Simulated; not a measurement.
# ScGa2: a trial structure relaxed

The task: take a trial cell of ScGa2 to zero force and stress.

Program: an electronic-structure code. Level of theory: DFT PBE, scalar-relativistic, plane waves, PAW. These are calculated values, not measurements.

### Step 1. The starting structure

Symmetry: P4_2/nmc, No. 137, tetragonal system. Conventional cell: a = 4.939 Å, b = 4.939 Å, c = 4.698 Å, α = 90.00°, β = 90.00°, γ = 90.00°. Around Sc (site symmetry -4m2) lie 4 Ga at 2.49 Å. Ga (site symmetry 2mm) is surrounded by 2 Ga at 2.35 Å and 2 Sc at 2.49 Å.

Structure file:

```xyz
6
Lattice="4.9386 0.0000 0.0000 0.0000 4.9386 0.0000 0.0000 0.0000 4.6980" Properties=species:S:1:pos:R:3 pbc="T T T"
Sc    0.0000    0.0000    0.0000
Sc    2.4693    2.4693    2.3490
Ga    2.4693    0.0000    2.6640
Ga    2.4693    0.0000    0.3150
Ga    0.0000    2.4693    4.3830
Ga    0.0000    2.4693    2.0340
```

Recipe of the guess: random cell by space group and Wyckoff sites (P4_2/nmc, No. 137). Its size is a rough estimate.

### Step 2. The guess as it stands, on a coarse mesh

Contents of input.yaml:

```yaml
crystal:
  lattice:
    - [4.93864641, 0.0, 0.0]
    - [0.0, 4.93864641, 0.0]
    - [0.0, 0.0, 4.69800811]
  atoms:
    - { symbol: Sc, position: [0.0, 0.0, 0.0] }
    - { symbol: Sc, position: [0.5, 0.5, 0.5] }
    - { symbol: Ga, position: [0.5, 0.0, 0.56705046] }
    - { symbol: Ga, position: [0.5, 0.0, 0.06705046] }
    - { symbol: Ga, position: [0.0, 0.5, 0.93294954] }
    - { symbol: Ga, position: [0.0, 0.5, 0.43294954] }
basis:
  ecutwfc: 420
kpoints:
  mp_grid: { grid: [4, 4, 4] }
hamiltonian:
  xc: pbe
scf:
  occupations: { method: gaussian, width: 0.1 }
  lower_state_search: "off"
output:
  forces: true
  stress: true
  eigenvalues: true
```

The run is started by

```sh
$ dft run input.yaml --threads 1 --pin off --max-ram 2560MiB --backend cpu --events-out ev --progress --plain --runs-dir out
```

What it wrote (excerpt; [...] marks lines left out):

```text
[...]
SCF converged after 7 iterations
Free energy (F): -19401.640611 eV
[...]
E sigma→0 (E₀):  -19401.621344 eV
Entropy (-TS):   -0.038534 eV (-6.422 meV/atom)
Fermi energy:    10.315063 eV
[...]
--- Forces (eV/Å), atoms counted from 1 ---
  atom   1  Sc     0.00000000     0.00000000     0.00000000
  atom   2  Sc    -0.00000000     0.00000000     0.00000000
  atom   3  Ga     0.00000000     0.00000000     0.19542055
  atom   4  Ga     0.00000000     0.00000000     0.19542055
  atom   5  Ga    -0.00000000     0.00000000    -0.19542055
  atom   6  Ga    -0.00000000     0.00000000    -0.19542055
[...]
--- Stress (GPa, compression-positive) ---
       21.121809      -0.000000      -0.000000
       -0.000000      21.121809       0.000000
       -0.000000       0.000000       8.412789
  P = ⅓ Tr σ = 16.8855 GPa (168.855 kbar)
--- Band table (eV; the first three rows and the last of 18) ---
[...]
```

Run time: 7.5 s. Hardware: 1 thread of Intel Xeon at 2.70GHz, shared host; peak memory 0.43 GiB.

Read-out: pressure 16.9 GPa, largest force 0.20 eV/Å, gap on this mesh none (metal). A guess like this is first relaxed loosely on the coarse mesh.

[end of part 1 of 3]
